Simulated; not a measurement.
# NaRu3: one candidate structure, part 2 of 3

Aim: relax NaRu3 from this start, TiAl3 (D0_22) type (I4/mmm, No. 139), and see where it ends.

DFT PBE, scalar-relativistic, plane waves, PAW. The steps go on from the part before.

**3. Full relaxation**

File input.yaml:

```yaml
crystal:
  lattice:
    - [-1.8852488781, 1.8852488781, 4.2112052863]
    - [1.8852488781, -1.8852488781, 4.2112052863]
    - [1.8852488781, 1.8852488781, -4.2112052863]
  atoms:
    - { symbol: Na, position: [0.0, 0.0, 0.0] }
    - { symbol: Ru, position: [0.5, 0.5, 0.0] }
    - { symbol: Ru, position: [0.25, 0.75, 0.5] }
    - { symbol: Ru, position: [0.75, 0.25, 0.5] }
basis:
  ecutwfc: 420
kpoints:
  mp_grid: { grid: [18, 18, 18] }
hamiltonian:
  xc: pbe
scf:
  occupations: { method: gaussian, width: 0.1 }
output:
  forces: true
  stress: true
  eigenvalues: true
relax:
  adjacent_minimum: "off"
  f_tol: 0.01
  max_steps: 80
  cell: { stress_tol: 0.05 }
```

The run is started by

```bash
$ dft run input.yaml --threads 1 --pin off --max-ram 2560MiB --backend cpu --events-out ev --progress --plain --runs-dir out
```

The program printed:

```text
Warning: RAYON_NUM_THREADS=1 ignored (pool sized by the plan → 1); use --threads N
Engine: dft, aarch64-unknown-linux-gnu
Pseudopotentials: kind: paw
Pseudopotential: Na, paw, valence charge 9, recommended cutoff 420 eV (normal), Na.paw
Pseudopotential: Ru, paw, valence charge 16, recommended cutoff 420 eV (normal), Ru.paw
Functional definition: PBE
  parameter kappa = 0.804
  parameter beta = 0.06672455060314922
  exchange = pbe_x(kappa = kappa, mu = beta*pi^2/3)
  correlation = pbe_c(beta = beta)
Crystal: 4 atoms, lattice volume = 59.869 Å³
Basis set: ecut = 420 eV, 1179 PW (Γ), exchange–correlation on 72×72×72 points (8 copies of the dense FFT grid, shifted against one another)
Bands: 35, of which v1, the nominal top of the filled ones, is band 29 counted from 1 (28 counted from 0)
Symmetry: 16 space group operations
Space group: I4/mmm (ITA 139), of the structure as read, at distance tolerance 3.9e-5 Å
k-points: 480 of 5832
Non-local potential: Na, projectors of the file, l = 0: 3, l = 1: 2, l = 2: 1
Non-local potential: Ru, projectors of the file, l = 0: 3, l = 1: 2, l = 2: 2, l = 3: 1
PAW form: soft (Blöchl's): semilocal exchange-correlation on the pseudo side does not see the compensation charge
PAW one-centre angular grid: Na, 110 points (default); XC on 64 Gauss nodes
PAW one-centre angular grid: Ru, 590 points (default); XC on 64 Gauss nodes
Initial density: superposition of atomic densities (neutral atoms: chi_scale 0, normalization atom), corrected by the library's trained network
Initial wavefunctions: pseudopotential atomic-orbital guess
Functional: x = pbe(κ = 0.804, μ = 0.2195149727645171), c = pbe(β = 0.06672455060314922)
SCF iter   1: F=—  HF=-19119.047976 eV  |F-HF|=—  |Δ(HF+E_count)|=         —  Δρ=2.14e-2  dr2=5.97e-1  ethr=1.77e-3  ⟨swp⟩=4.4  Hψ=53818  notcnv=0
preconditioner: auto → Kerker (q_TF=auto, 2.706 Å⁻¹)  [metal: Δε(μ)=0.001 eV  Ē_g=8.606 eV  σ=0.100 eV  W_gap=0.00  n_scr=14 (ndim 8)  ℏωp=26.7 eV  f_vac=0.000  D(μ)=6.39/eV (n_scr^D=92)]
SCF iter   2: F=—  HF=-19119.027122 eV  |F-HF|=—  |Δ(HF+E_count)|=   2.09e-2  Δρ=9.86e-3  dr2=1.44e-1  ethr=1.05e-3  ⟨swp⟩=1.0  Hψ=20641  notcnv=0  defer=1
SCF iter   3: F=—  HF=-19119.019017 eV  |F-HF|=—  |Δ(HF+E_count)|=   8.10e-3  Δρ=1.65e-3  dr2=2.09e-3  ethr=2.53e-4  ⟨swp⟩=1.0  Hψ=16320  notcnv=0  defer=1
SCF iter   4: F=—  HF=-19119.018678 eV  |F-HF|=—  |Δ(HF+E_count)|=   3.39e-4  Δρ=4.00e-4  dr2=1.25e-4  ethr=3.67e-6  ⟨swp⟩=2.4  Hψ=25319  notcnv=0  defer=1
SCF iter   5: F=—  HF=-19119.018655 eV  |F-HF|=—  |Δ(HF+E_count)|=   2.27e-5  Δρ=1.41e-4  dr2=1.25e-5  ethr=2.19e-7  ⟨swp⟩=2.4  Hψ=26863  notcnv=0  defer=1
SCF iter   6: F=—  HF=-19119.018652 eV  |F-HF|=—  |Δ(HF+E_count)|=   3.02e-6  Δρ=5.41e-5  dr2=2.63e-6  ethr=2.19e-8  ⟨swp⟩=2.1  Hψ=24307  notcnv=0  defer=5
SCF iter   7: F=—  HF=-19119.018652 eV  |F-HF|=—  |Δ(HF+E_count)|=   5.22e-7  Δρ=1.93e-5  dr2=2.88e-7  ethr=4.61e-9  ⟨swp⟩=2.0  Hψ=22769  notcnv=0  defer=5
SCF iter   8: F=-19119.018652 eV  HF=-19119.018652 eV  |F-HF|=2.71e-8  |Δ(HF+E_count)|=   6.16e-8  Δρ=6.73e-6  dr2=3.73e-8  ethr=1.75e-10  ⟨swp⟩=6.8  Hψ=60488  notcnv=0
SCF 1 converged in 8 iterations: F = -19119.018652 eV  dr2 = 3.73e-8
relax step   1: F+E_penalty+E_count = -19119.01865171 eV  Δ(F+E_penalty+E_count) = +0.000e0 eV  max|allowed force component| = 4.770e-18 eV/Å  Δτ_max = 0.0000 Å  P = -3.723 GPa  Ω = 59.869 Å³  (8 SCF iters, dr2 threshold 1.00e-7 eV, accepted)
Crystal: 4 atoms, lattice volume = 57.103 Å³
Basis set: ecut = 420 eV, 1073 PW (Γ), exchange–correlation on 72×72×72 points (8 copies of the dense FFT grid, shifted against one another)
Initial density: handed on by an earlier stage of this run
Initial wavefunctions: those handed on with the density
iter 1 solved again at ethr=3.76e-4 eV; its pass at ethr=3.10e-3 eV (dr2=2.14e-1 eV) is discarded
SCF iter   1: F=—  HF=-19119.084662 eV  |F-HF|=—  |Δ(HF+E_count)|=         —  Δρ=1.58e-2  dr2=2.13e-1  ethr=3.76e-4  ⟨swp⟩=1.0  Hψ=84107  notcnv=0
preconditioner: auto → Kerker (q_TF=auto, 2.727 Å⁻¹)  [metal: Δε(μ)=0.000 eV  Ē_g=8.890 eV  σ=0.100 eV  W_gap=0.00  n_scr=14 (ndim 8)  ℏωp=27.4 eV  f_vac=0.000  D(μ)=6.38/eV (n_scr^D=92)]
SCF iter   2: F=—  HF=-19119.074769 eV  |F-HF|=—  |Δ(HF+E_count)|=   9.89e-3  Δρ=7.08e-3  dr2=4.74e-2  ethr=3.74e-4  ⟨swp⟩=1.0  Hψ=16800  notcnv=0
SCF iter   3: F=—  HF=-19119.072273 eV  |F-HF|=—  |Δ(HF+E_count)|=   2.50e-3  Δρ=1.17e-3  dr2=7.89e-4  ethr=8.32e-5  ⟨swp⟩=1.0  Hψ=16802  notcnv=0
SCF iter   4: F=—  HF=-19119.072263 eV  |F-HF|=—  |Δ(HF+E_count)|=   9.78e-6  Δρ=2.51e-4  dr2=1.91e-5  ethr=1.39e-6  ⟨swp⟩=1.8  Hψ=22950  notcnv=0
SCF iter   5: F=—  HF=-19119.072267 eV  |F-HF|=—  |Δ(HF+E_count)|=   3.90e-6  Δρ=4.99e-5  dr2=1.15e-6  ethr=3.34e-8  ⟨swp⟩=2.5  Hψ=29371  notcnv=0
SCF iter   6: F=-19119.072267 eV  HF=-19119.072267 eV  |F-HF|=1.25e-7  |Δ(HF+E_count)|=   2.62e-8  Δρ=1.93e-5  dr2=2.14e-7  ethr=7.02e-10  ⟨swp⟩=4.8  Hψ=66748  notcnv=0
SCF 2 converged in 6 iterations: F = -19119.072267 eV  dr2 = 2.14e-7
relax step   2: F+E_penalty+E_count = -19119.07226671 eV  Δ(F+E_penalty+E_count) = -5.362e-2 eV  max|allowed force component| = 1.735e-18 eV/Å  Δτ_max = 0.0000 Å  P = +4.440 GPa  Ω = 57.103 Å³  energy of the carried Pulay correction = +8.980e-4 eV  (6 SCF iters, dr2 threshold 4.00e-7 eV, accepted)
Crystal: 4 atoms, lattice volume = 58.268 Å³
Basis set: ecut = 420 eV, 1137 PW (Γ), exchange–correlation on 72×72×72 points (8 copies of the dense FFT grid, shifted against one another)
iter 1 solved again at ethr=3.59e-5 eV; its pass at ethr=3.10e-3 eV (dr2=2.04e-2 eV) is discarded
SCF iter   1: F=—  HF=-19119.095732 eV  |F-HF|=—  |Δ(HF+E_count)|=         —  Δρ=4.43e-3  dr2=2.01e-2  ethr=3.59e-5  ⟨swp⟩=1.0  Hψ=71622  notcnv=0
preconditioner: auto → Kerker (q_TF=auto, 2.718 Å⁻¹)  [metal: Δε(μ)=0.001 eV  Ē_g=8.744 eV  σ=0.100 eV  W_gap=0.00  n_scr=14 (ndim 8)  ℏωp=27.1 eV  f_vac=0.000  D(μ)=6.68/eV (n_scr^D=100)]
SCF iter   2: F=—  HF=-19119.094665 eV  |F-HF|=—  |Δ(HF+E_count)|=   1.07e-3  Δρ=2.05e-3  dr2=4.80e-3  ethr=3.53e-5  ⟨swp⟩=1.0  Hψ=16800  notcnv=0
SCF iter   3: F=—  HF=-19119.094327 eV  |F-HF|=—  |Δ(HF+E_count)|=   3.38e-4  Δρ=3.35e-4  dr2=1.06e-4  ethr=8.42e-6  ⟨swp⟩=1.0  Hψ=16800  notcnv=0
SCF iter   4: F=—  HF=-19119.094309 eV  |F-HF|=—  |Δ(HF+E_count)|=   1.78e-5  Δρ=9.93e-5  dr2=7.53e-6  ethr=1.85e-7  ⟨swp⟩=2.2  Hψ=26387  notcnv=0
SCF iter   5: F=—  HF=-19119.094307 eV  |F-HF|=—  |Δ(HF+E_count)|=   2.35e-6  Δρ=3.87e-5  dr2=1.62e-6  ethr=1.32e-8  ⟨swp⟩=2.6  Hψ=27897  notcnv=0
SCF iter   6: F=-19119.094306 eV  HF=-19119.094306 eV  |F-HF|=7.64e-8  |Δ(HF+E_count)|=   4.95e-7  Δρ=1.90e-5  dr2=1.39e-7  ethr=7.02e-10  ⟨swp⟩=5.0  Hψ=66247  notcnv=0
SCF 3 converged in 6 iterations: F = -19119.094306 eV  dr2 = 1.39e-7
relax step   3: F+E_penalty+E_count = -19119.09430601 eV  Δ(F+E_penalty+E_count) = -2.204e-2 eV  max|allowed force component| = 6.505e-19 eV/Å  Δτ_max = 0.0000 Å  P = +0.649 GPa  Ω = 58.268 Å³  energy of the carried Pulay correction = +5.439e-4 eV  (6 SCF iters, dr2 threshold 4.00e-7 eV, accepted)
Crystal: 4 atoms, lattice volume = 58.499 Å³
iter 1 solved again at ethr=6.42e-5 eV; its pass at ethr=3.10e-3 eV (dr2=3.66e-2 eV) is discarded
SCF iter   1: F=—  HF=-19119.100555 eV  |F-HF|=—  |Δ(HF+E_count)|=         —  Δρ=6.08e-3  dr2=3.49e-2  ethr=6.42e-5  ⟨swp⟩=1.0  Hψ=70218  notcnv=0
preconditioner: auto → Kerker (q_TF=auto, 2.717 Å⁻¹)  [metal: Δε(μ)=0.001 eV  Ē_g=8.729 eV  σ=0.100 eV  W_gap=0.01  n_scr=14 (ndim 8)  ℏωp=27.0 eV  f_vac=0.000  D(μ)=7.11/eV (n_scr^D=104)]
SCF iter   2: F=—  HF=-19119.099075 eV  |F-HF|=—  |Δ(HF+E_count)|=   1.48e-3  Δρ=2.59e-3  dr2=7.56e-3  ethr=6.13e-5  ⟨swp⟩=1.0  Hψ=16800  notcnv=0
SCF iter   3: F=—  HF=-19119.098671 eV  |F-HF|=—  |Δ(HF+E_count)|=   4.04e-4  Δρ=4.43e-4  dr2=1.93e-4  ethr=1.33e-5  ⟨swp⟩=1.0  Hψ=16800  notcnv=0
SCF iter   4: F=—  HF=-19119.098653 eV  |F-HF|=—  |Δ(HF+E_count)|=   1.75e-5  Δρ=1.20e-4  dr2=8.72e-6  ethr=3.38e-7  ⟨swp⟩=2.0  Hψ=18240  notcnv=0
SCF iter   5: F=—  HF=-19119.098652 eV  |F-HF|=—  |Δ(HF+E_count)|=   1.57e-6  Δρ=3.16e-5  dr2=9.24e-7  ethr=1.53e-8  ⟨swp⟩=2.1  Hψ=21794  notcnv=0
SCF iter   6: F=-19119.098651 eV  HF=-19119.098651 eV  |F-HF|=1.23e-7  |Δ(HF+E_count)|=   3.17e-7  Δρ=1.31e-5  dr2=1.82e-7  ethr=7.02e-10  ⟨swp⟩=4.7  Hψ=57704  notcnv=0
SCF 4 converged in 6 iterations: F = -19119.098651 eV  dr2 = 1.82e-7
relax step   4: F+E_penalty+E_count = -19119.09865114 eV  Δ(F+E_penalty+E_count) = -4.345e-3 eV  max|allowed force component| = 6.939e-18 eV/Å  Δτ_max = 0.0000 Å  P = -0.032 GPa  Ω = 58.499 Å³  energy of the carried Pulay correction = +4.867e-4 eV  (6 SCF iters, dr2 threshold 4.00e-7 eV, accepted)
Crystal: 4 atoms, lattice volume = 58.492 Å³
Basis set: ecut = 420 eV, 1145 PW (Γ), exchange–correlation on 72×72×72 points (8 copies of the dense FFT grid, shifted against one another)
iter 1 solved again at ethr=6.04e-5 eV; its pass at ethr=3.10e-3 eV (dr2=3.44e-2 eV) is discarded
SCF iter   1: F=—  HF=-19119.101869 eV  |F-HF|=—  |Δ(HF+E_count)|=         —  Δρ=6.00e-3  dr2=3.27e-2  ethr=6.04e-5  ⟨swp⟩=1.0  Hψ=69874  notcnv=0
preconditioner: auto → Kerker (q_TF=auto, 2.717 Å⁻¹)  [metal: Δε(μ)=0.000 eV  Ē_g=8.732 eV  σ=0.100 eV  W_gap=0.00  n_scr=14 (ndim 8)  ℏωp=27.0 eV  f_vac=0.000  D(μ)=7.38/eV (n_scr^D=104)]
SCF iter   2: F=—  HF=-19119.100456 eV  |F-HF|=—  |Δ(HF+E_count)|=   1.41e-3  Δρ=2.51e-3  dr2=6.92e-3  ethr=5.74e-5  ⟨swp⟩=1.0  Hψ=16800  notcnv=0
SCF iter   3: F=—  HF=-19119.100097 eV  |F-HF|=—  |Δ(HF+E_count)|=   3.59e-4  Δρ=4.39e-4  dr2=1.84e-4  ethr=1.21e-5  ⟨swp⟩=1.0  Hψ=16800  notcnv=0
SCF iter   4: F=—  HF=-19119.100088 eV  |F-HF|=—  |Δ(HF+E_count)|=   8.89e-6  Δρ=1.10e-4  dr2=5.71e-6  ethr=3.23e-7  ⟨swp⟩=1.0  Hψ=16806  notcnv=0
SCF iter   5: F=—  HF=-19119.100088 eV  |F-HF|=—  |Δ(HF+E_count)|=   7.62e-7  Δρ=2.07e-5  dr2=5.21e-7  ethr=1.00e-8  ⟨swp⟩=2.3  Hψ=25567  notcnv=0
SCF iter   6: F=-19119.100087 eV  HF=-19119.100087 eV  |F-HF|=3.63e-8  |Δ(HF+E_count)|=   1.69e-7  Δρ=9.24e-6  dr2=5.67e-8  ethr=7.02e-10  ⟨swp⟩=4.2  Hψ=55366  notcnv=0
SCF 5 converged in 6 iterations: F = -19119.100087 eV  dr2 = 5.67e-8
relax step   5: F+E_penalty+E_count = -19119.10008732 eV  Δ(F+E_penalty+E_count) = -1.436e-3 eV  max|allowed force component| = 6.939e-18 eV/Å  Δτ_max = 0.0000 Å  P = +0.021 GPa  Ω = 58.492 Å³  energy of the carried Pulay correction = +5.020e-4 eV  (6 SCF iters, dr2 threshold 4.00e-7 eV, accepted)
Crystal: 4 atoms, lattice volume = 58.502 Å³
iter 1 solved again at ethr=5.79e-6 eV; its pass at ethr=3.10e-3 eV (dr2=3.30e-3 eV) is discarded
SCF iter   1: F=—  HF=-19119.100338 eV  |F-HF|=—  |Δ(HF+E_count)|=         —  Δρ=1.83e-3  dr2=3.04e-3  ethr=5.79e-6  ⟨swp⟩=2.1  Hψ=69182  notcnv=0
preconditioner: auto → Kerker (q_TF=auto, 2.716 Å⁻¹)  [metal: Δε(μ)=0.000 eV  Ē_g=8.734 eV  σ=0.100 eV  W_gap=0.00  n_scr=14 (ndim 8)  ℏωp=27.0 eV  f_vac=0.000  D(μ)=7.42/eV (n_scr^D=104)]
SCF iter   2: F=—  HF=-19119.100206 eV  |F-HF|=—  |Δ(HF+E_count)|=   1.32e-4  Δρ=7.57e-4  dr2=6.27e-4  ethr=5.34e-6  ⟨swp⟩=1.0  Hψ=16800  notcnv=0
SCF iter   3: F=—  HF=-19119.100172 eV  |F-HF|=—  |Δ(HF+E_count)|=   3.41e-5  Δρ=1.40e-4  dr2=2.08e-5  ethr=1.10e-6  ⟨swp⟩=1.0  Hψ=16800  notcnv=0
SCF iter   4: F=—  HF=-19119.100170 eV  |F-HF|=—  |Δ(HF+E_count)|=   2.33e-6  Δρ=3.97e-5  dr2=5.59e-7  ethr=3.64e-8  ⟨swp⟩=1.3  Hψ=16951  notcnv=0
SCF iter   5: F=—  HF=-19119.100169 eV  |F-HF|=—  |Δ(HF+E_count)|=   7.44e-7  Δρ=9.56e-6  dr2=6.39e-8  ethr=9.80e-10  ⟨swp⟩=2.0  Hψ=29903  notcnv=0
SCF iter   6: F=-19119.100169 eV  HF=-19119.100169 eV  |F-HF|=8.19e-9  |Δ(HF+E_count)|=   2.02e-8  Δρ=3.79e-6  dr2=1.08e-8  ethr=1.98e-11  ⟨swp⟩=4.0  Hψ=58038  notcnv=0
SCF 6 converged in 6 iterations: F = -19119.100169 eV  dr2 = 1.08e-8
relax step   6: F+E_penalty+E_count = -19119.10016891 eV  Δ(F+E_penalty+E_count) = -8.159e-5 eV  max|allowed force component| = 7.149e-30 eV/Å  Δτ_max = 0.0000 Å  P = +0.002 GPa  Ω = 58.502 Å³  energy of the carried Pulay correction = +5.030e-4 eV  (6 SCF iters, dr2 threshold 1.13e-8 eV, accepted)
Basis set: ecut = 420 eV, 1145 PW (Γ), exchange–correlation on 64×64×64 points (8 copies of the dense FFT grid, shifted against one another)
Initial wavefunctions: pseudopotential atomic-orbital guess (no wavefunctions were taken with the density)
iter 1 solved again at ethr=4.67e-8 eV; its pass at ethr=3.10e-3 eV (dr2=2.66e-5 eV) is discarded
SCF iter   1: F=—  HF=-19119.099218 eV  |F-HF|=—  |Δ(HF+E_count)|=         —  Δρ=3.70e-4  dr2=5.13e-6  ethr=4.67e-8  ⟨swp⟩=3.0  Hψ=103831  notcnv=0
preconditioner: auto → Kerker (q_TF=auto, 2.716 Å⁻¹)  [metal: Δε(μ)=0.000 eV  Ē_g=8.734 eV  σ=0.100 eV  W_gap=0.00  n_scr=14 (ndim 8)  ℏωp=27.0 eV  f_vac=0.000  D(μ)=7.41/eV (n_scr^D=104)]
SCF iter   2: F=—  HF=-19119.099357 eV  |F-HF|=—  |Δ(HF+E_count)|=   1.39e-4  Δρ=1.82e-4  dr2=1.03e-6  ethr=9.00e-9  ⟨swp⟩=1.0  Hψ=16800  notcnv=0
SCF iter   3: F=—  HF=-19119.099402 eV  |F-HF|=—  |Δ(HF+E_count)|=   4.57e-5  Δρ=3.40e-5  dr2=6.93e-8  ethr=1.80e-9  ⟨swp⟩=2.5  Hψ=27395  notcnv=0
SCF iter   4: F=—  HF=-19119.099404 eV  |F-HF|=—  |Δ(HF+E_count)|=   1.45e-6  Δρ=2.47e-6  dr2=1.53e-9  ethr=1.22e-10  ⟨swp⟩=2.4  Hψ=25391  notcnv=0
SCF iter   5: F=—  HF=-19119.099404 eV  |F-HF|=—  |Δ(HF+E_count)|=  6.18e-11  Δρ=6.96e-7  dr2=2.90e-10  ethr=2.69e-12  ⟨swp⟩=1.2  Hψ=17975  notcnv=0
SCF iter   6: F=-19119.099404 eV  HF=-19119.099404 eV  |F-HF|=7.28e-12  |Δ(HF+E_count)|=  1.56e-10  Δρ=1.81e-7  dr2=2.17e-11  ethr=1.00e-12  ⟨swp⟩=3.0  Hψ=63056  notcnv=0
SCF 7 converged in 6 iterations: F = -19119.099404 eV  dr2 = 2.17e-11
relax step   7: F+E_penalty+E_count = -19119.09940361 eV  Δ(F+E_penalty+E_count) = +7.653e-4 eV  max|allowed force component| = 6.505e-19 eV/Å  Δτ_max = 0.0000 Å  P = +0.008 GPa  Ω = 58.502 Å³  stress off target by 8.28e-3 GPa  SCF on the basis re-selected at this cell (its energy is not comparable with the rows above)  (6 SCF iters)
basis re-selected at this cell: Δ(F+E_penalty+E_count) = +7.653e-4 eV, ΔP = +0.006 GPa vs the last step (what re-selecting the basis moved, of the pressure what is left beyond the Pulay correction that the steps carried, after the strain that the cell walked since its last selection, with what the two solves' SCF thresholds leave and, on support functions, any second-order correction that the steps lacked; it is no measure of the basis error at this ecutwfc). The dense FFT grid was sized anew with the basis: this SCF ran on 32×32×32 points, the steps before it on 36×36×36, so part of this shift can come from that change (see relax.cell in the input reference). This SCF's stress stands 8.28e-3 GPa from its target on what of the cell is left free (relax.cell.stress_tol is 5.00e-2 GPa) and its largest allowed force component is 6.51e-19 eV/Å (relax.f_tol is 1.00e-2 eV/Å): within both
SCF converged after 6 iterations
Free energy (F): -19119.099404 eV
Harris-Foulkes:  -19119.099404 eV  (|F-HF|=7.28e-12)
Internal energy: -19119.062330 eV  (E = F + TS)
E sigma→0 (E₀):  -19119.080867 eV
Entropy (-TS):   -0.037074 eV (-9.268 meV/atom)
Fermi energy:    17.453165 eV
--- Per-component energies (eV) ---
  E_band       = -498.658428
  E_kinetic    = 1663.808975
  E_local      = -5388.837022  (includes V_loc(G=0)·N_el)
  E_nonlocal   = 1150.768405
  E_hartree    = 1773.476134
  E_xc         = -608.252405
  E_vxc        = -764.438511  (∫ρ·V_xc dr)
  E_paw        = -10646.993599  (= ΣΔE_a)
  E_vpaw       = -706.911990  (= ΣTr[D̂ρ^β])
  E_aug_tail   = -0.000566  (compensation charges beyond the density's cutoff)
  E_ewald      = -7063.032252
  E_smearing   = -0.037074  (= −TS)
  E_closure    = 0.000000  (closes the sum)
  Σ components = -19119.099404   (vs F -19119.099404, Δ=0.00e0)
--- Forces (eV/Å), atoms counted from 1 ---
  atom   1  Na    -0.00000000    -0.00000000    -0.00000000
  atom   2  Ru     0.00000000     0.00000000     0.00000000
  atom   3  Ru     0.00000000     0.00000000     0.00000000
  atom   4  Ru     0.00000000     0.00000000     0.00000000
  max |Σ_I F_I| component: 8.67e-19 eV/Å
--- Stress (GPa, compression-positive) ---
        0.008201       0.000000       0.000000
        0.000000       0.008201       0.000000
        0.000000       0.000000       0.008284
  P = ⅓ Tr σ = 0.0082 GPa (0.082 kbar)
--- Band table (eV; the first three rows and the last of 480) ---
  k-point 0: bands = ["-55.0170", "-54.8950", "-54.8623", "-33.2117", "-25.3047", "-25.1436", "-25.1436", "-24.9248", "-24.9248", "-24.8233", "-24.7157", "-24.6746", "-24.6746", "-5.2132", "-5.1798", "-5.1798", "10.9330", "12.9949", "13.2986", "13.3012", "14.8134", "14.8134", "15.0986", "15.0986", "15.1414", "16.9469", "17.4319", "17.4365", "18.1159", "18.1159", "18.4797", "19.8004", "21.4237", "25.8428", "25.8428"]
  k-point 1: bands = ["-55.0154", "-54.8952", "-54.8637", "-33.2118", "-25.3072", "-25.1397", "-25.1302", "-24.9357", "-24.9269", "-24.8149", "-24.7174", "-24.6871", "-24.6724", "-5.2132", "-5.1816", "-5.1801", "11.0130", "13.0431", "13.3501", "13.3563", "14.7529", "14.8548", "15.0692", "15.0992", "15.1809", "16.9636", "17.4118", "17.4392", "17.9316", "18.0724", "18.4145", "19.6784", "21.6227", "25.6543", "25.7317"]
  k-point 2: bands = ["-55.0106", "-54.8958", "-54.8677", "-33.2119", "-25.3146", "-25.1279", "-25.0916", "-24.9612", "-24.9342", "-24.7965", "-24.7225", "-24.7218", "-24.6664", "-5.2134", "-5.1862", "-5.1809", "11.2458", "13.1732", "13.5028", "13.5261", "14.5883", "14.9674", "14.9764", "15.1013", "15.3075", "17.0096", "17.3426", "17.4551", "17.4951", "17.8974", "18.2322", "19.4216", "22.0679", "25.2223", "25.5232"]
  k-point 479: bands = ["-54.9563", "-54.9560", "-54.8625", "-33.2132", "-25.2215", "-25.2215", "-25.1114", "-24.9192", "-24.8154", "-24.7895", "-24.7895", "-24.7300", "-24.7300", "-5.2241", "-5.1758", "-5.1758", "12.3638", "12.6182", "13.4271", "13.4271", "13.6185", "13.6864", "14.1261", "16.2961", "16.5939", "17.2674", "17.2674", "17.7298", "18.4254", "18.7795", "18.7795", "19.1333", "19.7975", "21.6776", "21.6776"]
--- Relaxed structure (6 steps of the walk, 6 accepted, 1 SCFs on fresh bases) ---
  F+E_penalty+E_count = -19119.09940361 eV   max|allowed force component| = 6.505e-19 eV/Å   (the final SCF, on the basis selected at the relaxed cell)
  cell:  # Å, volume = 58.5023 Å³
    - [-1.9331486192303617, 1.9331486192303617, 3.913651287898574]
    - [1.9331486192303617, -1.9331486192303617, 3.913651287898574]
    - [1.9331486192303617, 1.9331486192303617, -3.913651287898574]
  atoms:
    - { symbol: Na, position: [4.53576080868428e-37, 4.658504760053015e-34, 4.6809051542238795e-34] }
    - { symbol: Ru, position: [0.49999999999999994, 0.49999999999999994, -3.897566533179808e-34] }
    - { symbol: Ru, position: [0.25, 0.75, 0.5] }
    - { symbol: Ru, position: [0.75, 0.25, 0.5] }
```

It took 4.8 min on 1 thread of Arm Neoverse V2, shared host; peak memory 0.92 GiB.

The steps of the relaxation:

```csv
step,E - E(step 1) (eV/cell),largest force component (eV/Å),pressure (GPa),volume (Å³)
1,0.0000,0.0000,-3.72,59.87
2,-0.0536,0.0000,4.44,57.10
3,-0.0757,0.0000,0.65,58.27
4,-0.0800,0.0000,-0.03,58.50
5,-0.0814,0.0000,0.02,58.49
6,-0.0815,0.0000,0.00,58.50
7,-0.0808,0.0000,0.01,58.50
```

Step 1 is the start. Step 7 repeats the geometry before it on a plane-wave basis chosen anew for that cell, so its energy need not be comparable with the rows above.

Lengths and angles in the start's conventional setting:

|  | before | after | change |
| --- | --- | --- | --- |
| a (Å) | 3.770 | 3.866 | +2.5 % |
| b (Å) | 3.770 | 3.866 | +2.5 % |
| c (Å) | 8.422 | 7.827 | -7.1 % |
| volume (Å³/atom) | 14.97 | 14.63 | -2.3 % |
| shortest distance (Å) | 2.666 | 2.734 | +2.5 % |
| space group (0.01 Å) | I4/mmm | I4/mmm | same |

Forces and stress were held to the start's 16 operations: a distortion of lower symmetry was not tested.

(Continued in part 3 of 3.)
